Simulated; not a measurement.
# GaSbC: the cost of one run

Program: an electronic-structure code. Level of theory: DFT PBE+D3(BJ), scalar-relativistic, plane waves, PAW. These are calculated values, not measurements.

8 further runs of the same task are left out: 1 that didn't finish, 7 set aside as unsound or not needed.

## (1) The system as given

Symmetry: P3m1, No. 156, trigonal system. The conventional cell has a = 4.349 Å, b = 4.349 Å, c = 28.000 Å, α = 90.00°, β = 90.00°, γ = 120.00°. Ga (site symmetry 3m) has 3 Sb at 2.61 Å as nearest neighbours. Sb (site symmetry 3m) is surrounded by 3 Ga at 2.61 Å.

As a file:

```cif
data_structure
_symmetry_space_group_name_H-M 'P3m1'
_symmetry_Int_Tables_number 156
_cell_length_a 4.3492
_cell_length_b 4.3492
_cell_length_c 28.0000
_cell_angle_alpha 90.000
_cell_angle_beta 90.000
_cell_angle_gamma 120.000
_cell_volume 458.67
loop_
_atom_site_label
_atom_site_type_symbol
_atom_site_symmetry_multiplicity
_atom_site_Wyckoff_symbol
_atom_site_fract_x
_atom_site_fract_y
_atom_site_fract_z
_atom_site_occupancy
Ga1 Ga 1 b 0.33333 0.66667 0.51259 1
Sb1 Sb 1 c 0.66667 0.33333 0.48741 1
```

This sheet was relaxed beforehand with the same method; its gap on the mesh is 0.94 eV.

## (3) The grid

Atoms count from 1 in the order of the input.

C is moved over the surface cell; relaxed at each place: the height of the adsorbate's atoms; substrate rigid; the origin of the map has the adsorbate above Ga1.

The axes are (1) position of C3 along the first surface vector, from above Ga1: 9 values from 0.000 to 0.889, periodic; (2) position of C3 along the second surface vector, from above Ga1: 9 values from 0.000 to 0.889, periodic.

Relaxed at each point: the height of the adsorbate's atoms; substrate rigid. Points are written as (first, second).

The two vectors of the plane (Å): (4.349, 0.000, 0.000); (-2.175, 3.767, 0.000).

(The set-up runs are not shown.)

## (4) The run at (2/9, 4/9) of the map's two axes

Contents of input.yaml:

```yaml
crystal:
  lattice:
    - [4.3491655393, 0.0, 0.0]
    - [-2.1745827696, 3.7664878423, 0.0]
    - [0.0, 0.0, 16.2051452598]
  atoms:
    - { symbol: Ga, position: [0.3333333333, 0.6666666667, 0.2903488481] }
    - { symbol: Sb, position: [0.6666666667, 0.3333333333, 0.2468351833] }
    - { symbol: C, position: [0.5555555556, 1.1111111111, 0.3555994716], spin: 2.0 }
basis:
  ecutwfc: 420
kpoints:
  mp_grid: { grid: [6, 6, 1] }
hamiltonian:
  xc: pbe
  pseudopotentials: { kind: paw, paw: { folder: soft_1 } }
  dispersion: d3bj
scf:
  occupations: { method: gaussian, width: 0.05 }
output:
  forces: true
  eigenvalues: true
  populations: true
magnetization:
  spin_polarized: true
relax:
  adjacent_minimum: "off"
  f_tol: 0.025
  max_steps: 16
  constraints: [{ sites: [0, 1] }, { sites: [2], fix: xy }]
efield:
  axis: 3
  dipole_correction: true
  ramp_width: 0.04
```

Started as:

```
$ dft run input.yaml --threads 1 --pin off --max-ram 3072MiB --backend cpu --events-out ev --progress --plain --runs-dir out
```

What time and memory should one allow on 1 thread of Intel Xeon 6975P-C (Granite Rapids), shared host?

About 45 s, with a peak of 0.57 GiB.
